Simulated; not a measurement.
# In3B: one candidate structure, part 2 of 3

Where does In3B go from the start given, AlF3 type (R-3c, No. 167)?

DFT PBE, scalar-relativistic, plane waves, PAW. Earlier steps stand in the parts before.

**3. Rough relaxation on the coarse mesh**

input.yaml: that of step 2 with these lines changed.

```diff
@@ -17,3 +17,3 @@
 kpoints:
-  mp_grid: { grid: [6, 6, 6] }
+  mp_grid: { grid: [3, 3, 3] }
 hamiltonian:
@@ -27 +27,6 @@
   eigenvalues: true
+relax:
+  adjacent_minimum: "off"
+  f_tol: 0.04
+  max_steps: 70
+  cell: { stress_tol: 0.4 }
```

The run is started by

```
$ dft run input.yaml --threads 1 --pin off --max-ram 2560MiB --backend cpu --events-out ev --progress --plain --runs-dir out
```

The log of the run:

```text
Warning: RAYON_NUM_THREADS=1 ignored (pool sized by the plan → 1); use --threads N
Engine: dft, aarch64-unknown-linux-gnu
Pseudopotentials: kind: paw
Pseudopotential: In, paw, valence charge 13, recommended cutoff 420 eV (normal), In.paw
Pseudopotential: B, paw, valence charge 3, recommended cutoff 420 eV (normal), B.paw
Functional definition: PBE
  parameter kappa = 0.804
  parameter beta = 0.06672455060314922
  exchange = pbe_x(kappa = kappa, mu = beta*pi^2/3)
  correlation = pbe_c(beta = beta)
Crystal: 8 atoms, lattice volume = 173.023 Å³
Basis set: ecut = 420 eV, 3401 PW (Γ), exchange–correlation on 90×90×90 points (8 copies of the dense FFT grid, shifted against one another)
Bands: 51, of which v1, the nominal top of the filled ones, is band 42 counted from 1 (41 counted from 0)
Symmetry: 12 space group operations
Space group: R-3c (ITA 167), of the structure as read, at distance tolerance 5.6e-5 Å
k-points: 6 of 27
Non-local potential: In, projectors of the file, l = 0: 2, l = 1: 2, l = 2: 2, l = 3: 2
Non-local potential: B, projectors of the file, l = 0: 2, l = 1: 2, l = 2: 1
PAW form: soft (Blöchl's): semilocal exchange-correlation on the pseudo side does not see the compensation charge
PAW one-centre angular grid: In, 590 points (default); XC on 64 Gauss nodes
PAW one-centre angular grid: B, 110 points (default); XC on 64 Gauss nodes
Initial density: superposition of atomic densities (neutral atoms: chi_scale 0, normalization atom), corrected by the library's trained network
Initial wavefunctions: pseudopotential atomic-orbital guess
Functional: x = pbe(κ = 0.804, μ = 0.2195149727645171), c = pbe(β = 0.06672455060314922)
SCF iter   1: F=—  HF=-33891.948168 eV  |F-HF|=—  |Δ(HF+E_count)|=         —  Δρ=6.24e-3  dr2=2.11e-1  ethr=1.77e-3  ⟨swp⟩=8.2  Hψ=1196  notcnv=0
preconditioner: auto → Kerker (q_TF=auto, 2.419 Å⁻¹)  [metal: Δε(μ)=0.045 eV  Ē_g=14.421 eV  σ=0.100 eV  W_gap=0.25  n_scr=52 (ndim 8)  ℏωp=25.9 eV  f_vac=0.008  D(μ)=6.92/eV (n_scr^D=58)]
SCF iter   2: F=—  HF=-33891.911087 eV  |F-HF|=—  |Δ(HF+E_count)|=   3.71e-2  Δρ=3.01e-3  dr2=5.55e-2  ethr=2.51e-4  ⟨swp⟩=1.7  Hψ=358  notcnv=0  defer=2
SCF iter   3: F=—  HF=-33891.898570 eV  |F-HF|=—  |Δ(HF+E_count)|=   1.25e-2  Δρ=1.34e-3  dr2=9.47e-3  ethr=6.61e-5  ⟨swp⟩=2.0  Hψ=348  notcnv=0  defer=2
SCF iter   4: F=—  HF=-33891.896273 eV  |F-HF|=—  |Δ(HF+E_count)|=   2.30e-3  Δρ=4.32e-4  dr2=6.41e-4  ethr=1.13e-5  ⟨swp⟩=2.0  Hψ=351  notcnv=0  defer=2
SCF iter   5: F=—  HF=-33891.896314 eV  |F-HF|=—  |Δ(HF+E_count)|=   4.09e-5  Δρ=1.85e-4  dr2=7.16e-5  ethr=7.63e-7  ⟨swp⟩=2.8  Hψ=537  notcnv=0  defer=2
SCF iter   6: F=—  HF=-33891.896376 eV  |F-HF|=—  |Δ(HF+E_count)|=   6.24e-5  Δρ=6.23e-5  dr2=9.88e-6  ethr=8.52e-8  ⟨swp⟩=3.0  Hψ=556  notcnv=0  defer=7
SCF iter   7: F=—  HF=-33891.896381 eV  |F-HF|=—  |Δ(HF+E_count)|=   5.16e-6  Δρ=1.40e-5  dr2=3.81e-7  ethr=1.18e-8  ⟨swp⟩=2.0  Hψ=358  notcnv=0  defer=7
SCF iter   8: F=-33891.896381 eV  HF=-33891.896381 eV  |F-HF|=1.10e-8  |Δ(HF+E_count)|=   2.40e-7  Δρ=3.93e-6  dr2=2.24e-8  ethr=1.19e-10  ⟨swp⟩=10.2  Hψ=1273  notcnv=0
SCF 1 converged in 8 iterations: F = -33891.896381 eV  dr2 = 2.24e-8
relax step   1: F+E_penalty+E_count = -33891.89638133 eV  Δ(F+E_penalty+E_count) = +0.000e0 eV  max|allowed force component| = 1.153e0 eV/Å  Δτ_max = 0.0000 Å  P = +11.935 GPa  Ω = 173.023 Å³  (8 SCF iters, dr2 threshold 1.00e-7 eV, accepted)
Crystal: 8 atoms, lattice volume = 194.538 Å³
Basis set: ecut = 420 eV, 3785 PW (Γ), exchange–correlation on 90×90×90 points (8 copies of the dense FFT grid, shifted against one another)
Initial density: handed on by an earlier stage of this run
Initial wavefunctions: those handed on with the density
iter 1 solved again at ethr=8.78e-4 eV; its pass at ethr=3.10e-3 eV (dr2=7.37e-1 eV) is discarded
SCF iter   1: F=—  HF=-33894.047629 eV  |F-HF|=—  |Δ(HF+E_count)|=         —  Δρ=1.49e-2  dr2=7.34e-1  ethr=8.78e-4  ⟨swp⟩=1.2  Hψ=1725  notcnv=0
preconditioner: auto → Resta (q_TF=auto, 2.372 Å⁻¹)  ε∞=4.0  [insulator: Δε(μ)=0.237 eV  Ē_g=14.083 eV  σ=0.100 eV  W_gap=0.78  n_scr=52 (ndim 8)  ℏωp=24.4 eV  f_vac=0.000  D(μ)=3.44/eV (n_scr^D=14)  ε∞_Penn≈4.0]
SCF iter   2: F=—  HF=-33893.868899 eV  |F-HF|=—  |Δ(HF+E_count)|=   1.79e-1  Δρ=4.55e-3  dr2=2.78e-2  ethr=8.74e-4  ⟨swp⟩=3.0  Hψ=525  notcnv=0  defer=2
SCF iter   3: F=—  HF=-33893.865903 eV  |F-HF|=—  |Δ(HF+E_count)|=   3.00e-3  Δρ=1.96e-3  dr2=4.80e-3  ethr=3.32e-5  ⟨swp⟩=2.0  Hψ=363  notcnv=0  defer=2
SCF iter   4: F=—  HF=-33893.865987 eV  |F-HF|=—  |Δ(HF+E_count)|=   8.45e-5  Δρ=1.67e-4  dr2=4.29e-5  ethr=5.72e-6  ⟨swp⟩=2.0  Hψ=366  notcnv=0  defer=2
SCF iter   5: F=—  HF=-33893.866069 eV  |F-HF|=—  |Δ(HF+E_count)|=   8.22e-5  Δρ=5.24e-5  dr2=4.71e-6  ethr=5.11e-8  ⟨swp⟩=2.0  Hψ=548  notcnv=0  defer=2
SCF iter   6: F=-33893.866071 eV  HF=-33893.866070 eV  |F-HF|=7.55e-8  |Δ(HF+E_count)|=   1.17e-6  Δρ=1.15e-5  dr2=3.98e-7  ethr=9.52e-10  ⟨swp⟩=8.8  Hψ=1295  notcnv=0
SCF 2 converged in 6 iterations: F = -33893.866071 eV  dr2 = 3.98e-7
relax step   2: F+E_penalty+E_count = -33893.86607055 eV  Δ(F+E_penalty+E_count) = -1.970e0 eV  max|allowed force component| = 7.444e-1 eV/Å  Δτ_max = 0.1948 Å  P = +0.820 GPa  Ω = 194.538 Å³  energy of the carried Pulay correction = -1.089e-2 eV  (6 SCF iters, dr2 threshold 8.00e-7 eV, accepted)
Crystal: 8 atoms, lattice volume = 191.720 Å³
Basis set: ecut = 420 eV, 3719 PW (Γ), exchange–correlation on 90×90×90 points (8 copies of the dense FFT grid, shifted against one another)
iter 1 solved again at ethr=7.65e-5 eV; its pass at ethr=3.10e-3 eV (dr2=6.43e-2 eV) is discarded
SCF iter   1: F=—  HF=-33894.663132 eV  |F-HF|=—  |Δ(HF+E_count)|=         —  Δρ=7.85e-3  dr2=6.40e-2  ethr=7.65e-5  ⟨swp⟩=1.5  Hψ=1590  notcnv=0
preconditioner: auto → Resta (q_TF=auto, 2.378 Å⁻¹)  ε∞=4.1  [insulator: Δε(μ)=0.346 eV  Ē_g=13.918 eV  σ=0.100 eV  W_gap=0.52  n_scr=52 (ndim 8)  ℏωp=24.6 eV  f_vac=0.000  D(μ)=2.87/eV (n_scr^D=14)  ε∞_Penn≈4.1]
SCF iter   2: F=—  HF=-33894.650478 eV  |F-HF|=—  |Δ(HF+E_count)|=   1.27e-2  Δρ=3.80e-3  dr2=1.50e-2  ethr=7.62e-5  ⟨swp⟩=2.2  Hψ=346  notcnv=0
SCF iter   3: F=—  HF=-33894.648114 eV  |F-HF|=—  |Δ(HF+E_count)|=   2.36e-3  Δρ=8.94e-4  dr2=1.24e-3  ethr=1.79e-5  ⟨swp⟩=1.2  Hψ=307  notcnv=0
SCF iter   4: F=—  HF=-33894.648028 eV  |F-HF|=—  |Δ(HF+E_count)|=   8.58e-5  Δρ=1.34e-4  dr2=2.93e-5  ethr=1.48e-6  ⟨swp⟩=2.0  Hψ=375  notcnv=0
SCF iter   5: F=—  HF=-33894.648106 eV  |F-HF|=—  |Δ(HF+E_count)|=   7.72e-5  Δρ=3.58e-5  dr2=2.90e-6  ethr=3.49e-8  ⟨swp⟩=2.5  Hψ=518  notcnv=0
SCF iter   6: F=-33894.648106 eV  HF=-33894.648106 eV  |F-HF|=3.40e-8  |Δ(HF+E_count)|=   6.03e-7  Δρ=7.33e-6  dr2=1.48e-7  ethr=9.52e-10  ⟨swp⟩=6.8  Hψ=1242  notcnv=0
SCF 3 converged in 6 iterations: F = -33894.648106 eV  dr2 = 1.48e-7
relax step   3: F+E_penalty+E_count = -33894.64810618 eV  Δ(F+E_penalty+E_count) = -7.820e-1 eV  max|allowed force component| = 5.007e-1 eV/Å  Δτ_max = 0.1955 Å  P = -1.491 GPa  Ω = 191.720 Å³  energy of the carried Pulay correction = -9.535e-3 eV  (6 SCF iters, dr2 threshold 8.00e-7 eV, accepted)
Crystal: 8 atoms, lattice volume = 182.045 Å³
Basis set: ecut = 420 eV, 3551 PW (Γ), exchange–correlation on 90×90×90 points (8 copies of the dense FFT grid, shifted against one another)
iter 1 solved again at ethr=5.79e-5 eV; its pass at ethr=3.10e-3 eV (dr2=4.86e-2 eV) is discarded
SCF iter   1: F=—  HF=-33895.193218 eV  |F-HF|=—  |Δ(HF+E_count)|=         —  Δρ=7.63e-3  dr2=4.79e-2  ethr=5.79e-5  ⟨swp⟩=2.0  Hψ=1558  notcnv=0
preconditioner: auto → Resta (q_TF=auto, 2.398 Å⁻¹)  ε∞=4.3  [insulator: Δε(μ)=0.277 eV  Ē_g=13.970 eV  σ=0.100 eV  W_gap=0.50  n_scr=52 (ndim 8)  ℏωp=25.2 eV  f_vac=0.000  D(μ)=2.57/eV (n_scr^D=14)  ε∞_Penn≈4.3]
SCF iter   2: F=—  HF=-33895.184852 eV  |F-HF|=—  |Δ(HF+E_count)|=   8.37e-3  Δρ=4.04e-3  dr2=1.63e-2  ethr=5.70e-5  ⟨swp⟩=1.0  Hψ=306  notcnv=0
SCF iter   3: F=—  HF=-33895.181754 eV  |F-HF|=—  |Δ(HF+E_count)|=   3.10e-3  Δρ=2.97e-4  dr2=1.67e-4  ethr=1.94e-5  ⟨swp⟩=2.0  Hψ=351  notcnv=0
SCF iter   4: F=—  HF=-33895.181860 eV  |F-HF|=—  |Δ(HF+E_count)|=   1.07e-4  Δρ=1.17e-4  dr2=1.86e-5  ethr=1.99e-7  ⟨swp⟩=2.8  Hψ=549  notcnv=0
SCF iter   5: F=—  HF=-33895.181869 eV  |F-HF|=—  |Δ(HF+E_count)|=   8.29e-6  Δρ=3.24e-5  dr2=3.04e-6  ethr=2.22e-8  ⟨swp⟩=2.0  Hψ=381  notcnv=0
SCF iter   6: F=-33895.181869 eV  HF=-33895.181869 eV  |F-HF|=1.91e-9  |Δ(HF+E_count)|=   2.31e-7  Δρ=5.78e-6  dr2=6.07e-8  ethr=9.52e-10  ⟨swp⟩=7.0  Hψ=1157  notcnv=0
SCF 4 converged in 6 iterations: F = -33895.181869 eV  dr2 = 6.07e-8
relax step   4: F+E_penalty+E_count = -33895.18186891 eV  Δ(F+E_penalty+E_count) = -5.338e-1 eV  max|allowed force component| = 1.538e-1 eV/Å  Δτ_max = 0.1951 Å  P = -1.962 GPa  Ω = 182.045 Å³  energy of the carried Pulay correction = -4.726e-3 eV  (6 SCF iters, dr2 threshold 8.00e-7 eV, accepted)
Crystal: 8 atoms, lattice volume = 169.710 Å³
Basis set: ecut = 420 eV, 3323 PW (Γ), exchange–correlation on 90×90×90 points (8 copies of the dense FFT grid, shifted against one another)
iter 1 solved again at ethr=5.05e-5 eV; its pass at ethr=3.10e-3 eV (dr2=4.24e-2 eV) is discarded
SCF iter   1: F=—  HF=-33895.245374 eV  |F-HF|=—  |Δ(HF+E_count)|=         —  Δρ=7.21e-3  dr2=4.19e-2  ethr=5.05e-5  ⟨swp⟩=2.0  Hψ=1714  notcnv=0
preconditioner: auto → Resta (q_TF=auto, 2.427 Å⁻¹)  ε∞=4.4  [insulator: Δε(μ)=0.187 eV  Ē_g=14.142 eV  σ=0.100 eV  W_gap=0.56  n_scr=52 (ndim 8)  ℏωp=26.1 eV  f_vac=0.000  D(μ)=3.47/eV (n_scr^D=14)  ε∞_Penn≈4.4]
SCF iter   2: F=—  HF=-33895.238002 eV  |F-HF|=—  |Δ(HF+E_count)|=   7.37e-3  Δρ=3.82e-3  dr2=1.27e-2  ethr=4.99e-5  ⟨swp⟩=1.2  Hψ=343  notcnv=0
SCF iter   3: F=—  HF=-33895.236284 eV  |F-HF|=—  |Δ(HF+E_count)|=   1.72e-3  Δρ=5.50e-4  dr2=5.01e-4  ethr=1.52e-5  ⟨swp⟩=1.7  Hψ=315  notcnv=0
SCF iter   4: F=—  HF=-33895.236292 eV  |F-HF|=—  |Δ(HF+E_count)|=   8.25e-6  Δρ=1.22e-4  dr2=2.70e-5  ethr=5.97e-7  ⟨swp⟩=3.0  Hψ=570  notcnv=0
SCF iter   5: F=—  HF=-33895.236297 eV  |F-HF|=—  |Δ(HF+E_count)|=   4.51e-6  Δρ=4.07e-5  dr2=2.86e-6  ethr=3.22e-8  ⟨swp⟩=2.2  Hψ=406  notcnv=0
SCF iter   6: F=-33895.236297 eV  HF=-33895.236297 eV  |F-HF|=1.13e-8  |Δ(HF+E_count)|=   3.31e-8  Δρ=6.63e-6  dr2=8.34e-8  ethr=9.52e-10  ⟨swp⟩=6.3  Hψ=1161  notcnv=0
SCF 5 converged in 6 iterations: F = -33895.236297 eV  dr2 = 8.34e-8
relax step   5: F+E_penalty+E_count = -33895.23629704 eV  Δ(F+E_penalty+E_count) = -5.443e-2 eV  max|allowed force component| = 3.366e-1 eV/Å  Δτ_max = 0.1682 Å  P = -0.048 GPa  Ω = 169.710 Å³  energy of the carried Pulay correction = +1.798e-3 eV  (6 SCF iters, dr2 threshold 8.00e-7 eV, accepted)
Crystal: 8 atoms, lattice volume = 171.868 Å³
Basis set: ecut = 420 eV, 3377 PW (Γ), exchange–correlation on 90×90×90 points (8 copies of the dense FFT grid, shifted against one another)
iter 1 solved again at ethr=2.59e-5 eV; its pass at ethr=3.10e-3 eV (dr2=2.18e-2 eV) is discarded
SCF iter   1: F=—  HF=-33895.317592 eV  |F-HF|=—  |Δ(HF+E_count)|=         —  Δρ=4.45e-3  dr2=2.17e-2  ethr=2.59e-5  ⟨swp⟩=1.3  Hψ=1702  notcnv=0
preconditioner: auto → Resta (q_TF=auto, 2.421 Å⁻¹)  ε∞=4.4  [insulator: Δε(μ)=0.211 eV  Ē_g=14.144 eV  σ=0.100 eV  W_gap=0.51  n_scr=52 (ndim 8)  ℏωp=26.0 eV  f_vac=0.000  D(μ)=2.75/eV (n_scr^D=14)  ε∞_Penn≈4.4]
SCF iter   2: F=—  HF=-33895.312936 eV  |F-HF|=—  |Δ(HF+E_count)|=   4.66e-3  Δρ=2.08e-3  dr2=3.88e-3  ethr=2.58e-5  ⟨swp⟩=2.2  Hψ=366  notcnv=0
SCF iter   3: F=—  HF=-33895.312482 eV  |F-HF|=—  |Δ(HF+E_count)|=   4.55e-4  Δρ=5.82e-4  dr2=4.00e-4  ethr=4.62e-6  ⟨swp⟩=1.5  Hψ=312  notcnv=0
SCF iter   4: F=—  HF=-33895.312547 eV  |F-HF|=—  |Δ(HF+E_count)|=   6.55e-5  Δρ=6.52e-5  dr2=6.70e-6  ethr=4.76e-7  ⟨swp⟩=2.2  Hψ=367  notcnv=0
SCF iter   5: F=—  HF=-33895.312549 eV  |F-HF|=—  |Δ(HF+E_count)|=   1.59e-6  Δρ=2.49e-5  dr2=9.83e-7  ethr=9.52e-10  ⟨swp⟩=7.7  Hψ=1358  notcnv=0
SCF iter   6: F=-33895.312549 eV  HF=-33895.312549 eV  |F-HF|=4.42e-9  |Δ(HF+E_count)|=   1.84e-7  Δρ=3.19e-6  dr2=2.09e-8  ethr=9.52e-10  ⟨swp⟩=4.7  Hψ=997  notcnv=0
SCF 6 converged in 6 iterations: F = -33895.312549 eV  dr2 = 2.09e-8
relax step   6: F+E_penalty+E_count = -33895.31254888 eV  Δ(F+E_penalty+E_count) = -7.625e-2 eV  max|allowed force component| = 2.898e-2 eV/Å  Δτ_max = 0.0886 Å  P = +0.015 GPa  Ω = 171.868 Å³  energy of the carried Pulay correction = +6.228e-4 eV  (6 SCF iters, dr2 threshold 8.00e-7 eV, accepted)
Initial wavefunctions: pseudopotential atomic-orbital guess (no wavefunctions were taken with the density)
iter 1 solved again at ethr=3.51e-7 eV; its pass at ethr=3.10e-3 eV (dr2=2.95e-4 eV) is discarded
SCF iter   1: F=—  HF=-33895.312095 eV  |F-HF|=—  |Δ(HF+E_count)|=         —  Δρ=1.37e-5  dr2=7.39e-8  ethr=3.51e-7  ⟨swp⟩=2.5  Hψ=1810  notcnv=0
eigensolver tolerance schedule: the retry pair's looser diagonalisation over-reported the residual by 3986.66 of it (diagonalisation noise at 0.82 of the residual, at the tolerance the schedule requests for it); recorded, not acted on — ethr = c·dr2/N_el stays at c = 1.0e-1
preconditioner: auto → Resta (q_TF=auto, 2.421 Å⁻¹)  ε∞=4.4  [insulator: Δε(μ)=0.206 eV  Ē_g=14.143 eV  σ=0.100 eV  W_gap=0.51  n_scr=52 (ndim 8)  ℏωp=26.0 eV  f_vac=0.000  D(μ)=2.74/eV (n_scr^D=14)  ε∞_Penn≈4.4]
SCF iter   2: F=—  HF=-33895.312139 eV  |F-HF|=—  |Δ(HF+E_count)|=   4.35e-5  Δρ=7.28e-6  dr2=2.28e-8  ethr=8.80e-11  ⟨swp⟩=3.0  Hψ=604  notcnv=0
SCF iter   3: F=-33895.312139 eV  HF=-33895.312139 eV  |F-HF|=1.53e-9  |Δ(HF+E_count)|=   2.75e-8  Δρ=1.40e-6  dr2=3.12e-9  ethr=6.10e-12  ⟨swp⟩=5.3  Hψ=1358  notcnv=0
SCF 7 converged in 3 iterations: F = -33895.312139 eV  dr2 = 3.12e-9
relax step   7: F+E_penalty+E_count = -33895.31213858 eV  Δ(F+E_penalty+E_count) = +4.103e-4 eV  max|allowed force component| = 2.899e-2 eV/Å  Δτ_max = 0.0000 Å  P = -0.007 GPa  Ω = 171.868 Å³  stress off target by 2.85e-1 GPa  SCF on the basis re-selected at this cell (its energy is not comparable with the rows above)  (3 SCF iters)
basis re-selected at this cell: Δ(F+E_penalty+E_count) = +4.103e-4 eV, ΔP = -0.023 GPa vs the last step (what re-selecting the basis moved, of the pressure what is left beyond the Pulay correction that the steps carried, after the strain that the cell walked since its last selection, with what the two solves' SCF thresholds leave and, on support functions, any second-order correction that the steps lacked; it is no measure of the basis error at this ecutwfc). This SCF's stress stands 2.85e-1 GPa from its target on what of the cell is left free (relax.cell.stress_tol is 4.00e-1 GPa) and its largest allowed force component is 2.90e-2 eV/Å (relax.f_tol is 4.00e-2 eV/Å): within both
SCF converged after 3 iterations
Free energy (F): -33895.312139 eV
Harris-Foulkes:  -33895.312139 eV  (|F-HF|=1.53e-9)
Internal energy: -33895.298451 eV  (E = F + TS)
E sigma→0 (E₀):  -33895.305295 eV
Entropy (-TS):   -0.013688 eV (-1.711 meV/atom)
Fermi energy:    10.011924 eV
--- Per-component energies (eV) ---
  E_band       = -122.030001
  E_kinetic    = 1536.932806
  E_local      = -6568.995540  (includes V_loc(G=0)·N_el)
  E_nonlocal   = 2224.271570
  E_hartree    = 2583.027768
  E_xc         = -1354.961501
  E_vxc        = -670.063098  (∫ρ·V_xc dr)
  E_paw        = -25076.919510  (= ΣΔE_a)
  E_vpaw       = -1810.235249  (= ΣTr[D̂ρ^β])
  E_aug_tail   = 0.000148  (compensation charges beyond the density's cutoff)
  E_ewald      = -7238.654191
  E_smearing   = -0.013688  (= −TS)
  E_closure    = 0.000000  (closes the sum)
  Σ components = -33895.312139   (vs F -33895.312139, Δ=0.00e0)
--- Forces (eV/Å), atoms counted from 1 ---
  atom   1  In    -0.02898945    -0.00000000     0.00000000
  atom   2  In     0.01449473    -0.02510560    -0.00000000
  atom   3  In     0.01449473     0.02510560     0.00000000
  atom   4  In     0.02898945    -0.00000000     0.00000000
  atom   5  In    -0.01449473     0.02510560     0.00000000
  atom   6  In    -0.01449473    -0.02510560    -0.00000000
  atom   7  B     -0.00000000     0.00000000    -0.00000000
  atom   8  B      0.00000000     0.00000000    -0.00000000
  max |Σ_I F_I| component: 2.08e-17 eV/Å
--- Stress (GPa, compression-positive) ---
       -0.153556       0.000000      -0.000000
        0.000000      -0.153556      -0.000000
        0.000000      -0.000000       0.285425
  P = ⅓ Tr σ = -0.0072 GPa (-0.072 kbar)
--- Band table (eV; the first three rows and the last of 6) ---
  k-point 0: bands = ["-4.6306", "-4.5571", "-4.5571", "-4.5539", "-4.5539", "-4.5460", "-4.5407", "-4.4682", "-4.4529", "-4.4529", "-4.4474", "-4.4474", "-4.4220", "-4.4004", "-4.4004", "-4.3774", "-4.3670", "-4.3670", "-4.3390", "-4.3390", "-4.3348", "-4.3218", "-4.3209", "-4.2855", "-4.2323", "-4.2323", "-4.2219", "-4.2219", "-4.2174", "-4.2174", "-0.2764", "3.3156", "5.2393", "5.2393", "5.6435", "6.5207", "6.5207", "7.0791", "7.2799", "7.2799", "7.7451", "8.1385", "8.3854", "9.0852", "9.0852", "13.9242", "13.9242", "15.2623", "15.5067", "15.8357", "15.8357"]
  k-point 1: bands = ["-4.6433", "-4.5908", "-4.5831", "-4.5662", "-4.5395", "-4.5379", "-4.5163", "-4.4963", "-4.4893", "-4.4873", "-4.4704", "-4.4594", "-4.4344", "-4.4027", "-4.3870", "-4.3739", "-4.3599", "-4.3595", "-4.3435", "-4.3323", "-4.3137", "-4.2854", "-4.2599", "-4.2537", "-4.2446", "-4.2238", "-4.2233", "-4.2116", "-4.2067", "-4.2039", "0.3453", "2.0790", "4.5908", "5.0372", "5.3121", "5.5813", "5.8702", "6.4201", "7.6252", "8.2976", "9.1339", "9.6836", "10.7244", "10.9751", "11.2450", "11.4796", "12.4017", "13.3448", "14.0302", "15.0391", "15.1209"]
  k-point 2: bands = ["-4.6625", "-4.6280", "-4.5683", "-4.5582", "-4.5573", "-4.5423", "-4.5122", "-4.4867", "-4.4846", "-4.4624", "-4.4491", "-4.4370", "-4.4227", "-4.4092", "-4.3915", "-4.3893", "-4.3713", "-4.3582", "-4.3404", "-4.3283", "-4.3207", "-4.2920", "-4.2917", "-4.2616", "-4.2286", "-4.2185", "-4.2168", "-4.2074", "-4.2034", "-4.1903", "0.5173", "2.4997", "3.5052", "4.1234", "4.4061", "5.3937", "7.5225", "7.8930", "8.2269", "8.4463", "9.5946", "9.8508", "10.2163", "10.8085", "11.0795", "11.4431", "12.6989", "13.0286", "13.2521", "14.2025", "14.6984"]
  k-point 5: bands = ["-4.6498", "-4.6440", "-4.5925", "-4.5547", "-4.5351", "-4.5255", "-4.5222", "-4.5162", "-4.5038", "-4.4620", "-4.4487", "-4.4434", "-4.4368", "-4.4323", "-4.4287", "-4.3633", "-4.3495", "-4.3288", "-4.3164", "-4.3006", "-4.2957", "-4.2778", "-4.2741", "-4.2564", "-4.2545", "-4.2364", "-4.2209", "-4.2150", "-4.1971", "-4.1970", "1.2655", "1.4893", "2.9033", "4.3398", "4.4253", "6.6165", "6.9467", "7.4429", "8.3183", "8.5476", "8.6830", "10.0102", "10.8599", "11.7939", "12.2313", "12.7529", "12.8167", "13.1526", "13.6720", "14.0673", "14.0911"]
--- Relaxed structure (6 steps of the walk, 6 accepted, 1 SCFs on fresh bases) ---
  F+E_penalty+E_count = -33895.31213858 eV   max|allowed force component| = 2.899e-2 eV/Å   (the final SCF, on the basis selected at the relaxed cell)
  cell:  # Å, volume = 171.8679 Å³
    - [3.0841868908148005, 1.780656131626356, 5.215821029252603]
    - [-3.0841868908148005, 1.780656131626356, 5.215821029252603]
    - [-1.5712615951679844e-33, -3.561312263302764, 5.215821029235515]
  atoms:
    - { symbol: In, position: [0.07010769869678146, 0.4298923013032184, 0.7499999999999999] }
    - { symbol: In, position: [0.7499999999999998, 0.0701076986967814, 0.42989230130321837] }
    - { symbol: In, position: [0.4298923013032183, 0.7499999999999999, 0.07010769869678152] }
    - { symbol: In, position: [0.9298923013032183, 0.5701076986967814, 0.24999999999999994] }
    - { symbol: In, position: [0.2499999999999999, 0.9298923013032183, 0.5701076986967814] }
    - { symbol: In, position: [0.5701076986967814, 0.2499999999999999, 0.9298923013032182] }
    - { symbol: B, position: [0.49999999999999994, 0.49999999999999994, 0.4999999999999999] }
    - { symbol: B, position: [-6.469639579093637e-19, -6.469639579093637e-19, 1.2939279158205649e-18] }
```

Wall time 26 s (1 thread of Arm Neoverse V2, shared host); peak memory 0.43 GiB.

Relaxation path:

| step | E - E(step 1) (eV/cell) | largest force component (eV/Å) | pressure (GPa) | volume (Å³) |
| --- | --- | --- | --- | --- |
| 1 | 0.0000 | 1.1526 | 11.93 | 173.02 |
| 2 | -1.9697 | 0.7444 | 0.82 | 194.54 |
| 3 | -2.7517 | 0.5007 | -1.49 | 191.72 |
| 4 | -3.2855 | 0.1538 | -1.96 | 182.05 |
| 5 | -3.3399 | 0.3366 | -0.05 | 169.71 |
| 6 | -3.4162 | 0.0290 | 0.02 | 171.87 |
| 7 | -3.4158 | 0.0290 | -0.01 | 171.87 |

Step 1 is the start. Step 7 repeats the geometry before it on a plane-wave basis chosen anew for that cell, so its energy need not be comparable with the rows above.

Lengths and angles in the start's conventional setting:

|  | before | after | change |
| --- | --- | --- | --- |
| a (Å) | 6.192 | 6.168 | -0.4 % |
| b (Å) | 6.192 | 6.168 | -0.4 % |
| c (Å) | 15.631 | 15.647 | +0.1 % |
| volume (Å³/atom) | 21.63 | 21.48 | -0.7 % |
| shortest distance (Å) | 2.257 | 2.470 | +9.5 % |
| space group (0.01 Å) | R-3c | R-3c | same |

Forces and stress were held to the start's 12 operations: a distortion of lower symmetry was not tested.

(Continued in part 3 of 3.)
